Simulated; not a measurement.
# W16CO: the cost of one run

Program: an electronic-structure code. Level of theory: DFT PBE, scalar-relativistic, plane waves, PAW. These are calculated values, not measurements.

The COD cell was measured well above room temperature, so it is larger than a cold one.

## Step 1: The structure to begin with

Symmetry: Im-3m, No. 229, cubic system. Conventional cell: a = 3.195 Å, b = 3.195 Å, c = 3.195 Å, α = 90.00°, β = 90.00°, γ = 90.00°. W (site symmetry m-3m) is surrounded by 8 W at 2.77 Å.

Coordinates:

```
CELL_PARAMETERS angstrom
-1.59730 1.59730 1.59730
1.59730 -1.59730 1.59730
1.59730 1.59730 -1.59730
ATOMIC_POSITIONS crystal
W 0.00000 0.00000 0.00000
```

Source of the structure: the Crystallography Open Database.

## Step 7: Plan of the scan

Atoms count from 1 in the order of the input.

CO stands on one site of a rigid substrate at a fixed height and bond length while its axis is turned; the height is held at 1.05 Å.

The axes are (1) tilt of the C17-O18 axis from the surface normal: 7 values from 0 to 90 °; (2) azimuth of the C17-O18 axis from the diagonal of the surface cell: 12 values from 0 to 330 °, periodic.

Nothing else is relaxed. Points are written as (first, second).

(The set-up runs are not shown.)

## Step 8: Grid point (0°, 0°)

Contents of input.yaml:

```yaml
crystal:
  lattice:
    - [6.3671172885, 0.0, 0.0]
    - [0.0, 6.3671172885, 0.0]
    - [0.0, 0.0, 22.6423119407]
  atoms:
    - { symbol: W, position: [0.25, 0.25, 0.1766604051] }
    - { symbol: W, position: [0.25, 0.75, 0.1766604051] }
    - { symbol: W, position: [0.75, 0.25, 0.1766604051] }
    - { symbol: W, position: [0.75, 0.75, 0.1766604051] }
    - { symbol: W, position: [0.0, 0.0, 0.2469615001] }
    - { symbol: W, position: [0.0, 0.5, 0.2469615001] }
    - { symbol: W, position: [0.5, 0.0, 0.2469615001] }
    - { symbol: W, position: [0.5, 0.5, 0.2469615001] }
    - { symbol: W, position: [0.25, 0.25, 0.3201917547] }
    - { symbol: W, position: [0.25, 0.75, 0.3201917547] }
    - { symbol: W, position: [0.75, 0.25, 0.3201917547] }
    - { symbol: W, position: [0.75, 0.75, 0.3201917547] }
    - { symbol: W, position: [0.0, 0.0, 0.3816885821] }
    - { symbol: W, position: [0.0, 0.5, 0.3816885821] }
    - { symbol: W, position: [0.5, 0.0, 0.3816885821] }
    - { symbol: W, position: [0.5, 0.5, 0.3816885821] }
    - { symbol: C, position: [0.25, 0.25, 0.4280619385] }
    - { symbol: O, position: [0.25, 0.25, 0.4792934559] }
basis:
  ecutwfc: 420
kpoints:
  mp_grid: { grid: [4, 4, 1] }
hamiltonian:
  xc: pbe
scf:
  occupations: { method: gaussian, width: 0.1 }
output:
  forces: true
  eigenvalues: true
  write_density: true
  write_potential: true
  elf: true
  volumetric_format: npy
efield:
  axis: 3
  dipole_correction: true
  ramp_width: 0.04
```

On the command line:

```
$ dft run input.yaml --threads 4 --pin off --max-ram 12288MiB --backend cpu --events-out ev --progress --plain --runs-dir out
```

What time and memory should one allow on 4 threads of Arm Neoverse V1, shared host?

About 34 s, with a peak of 2.4 GiB.
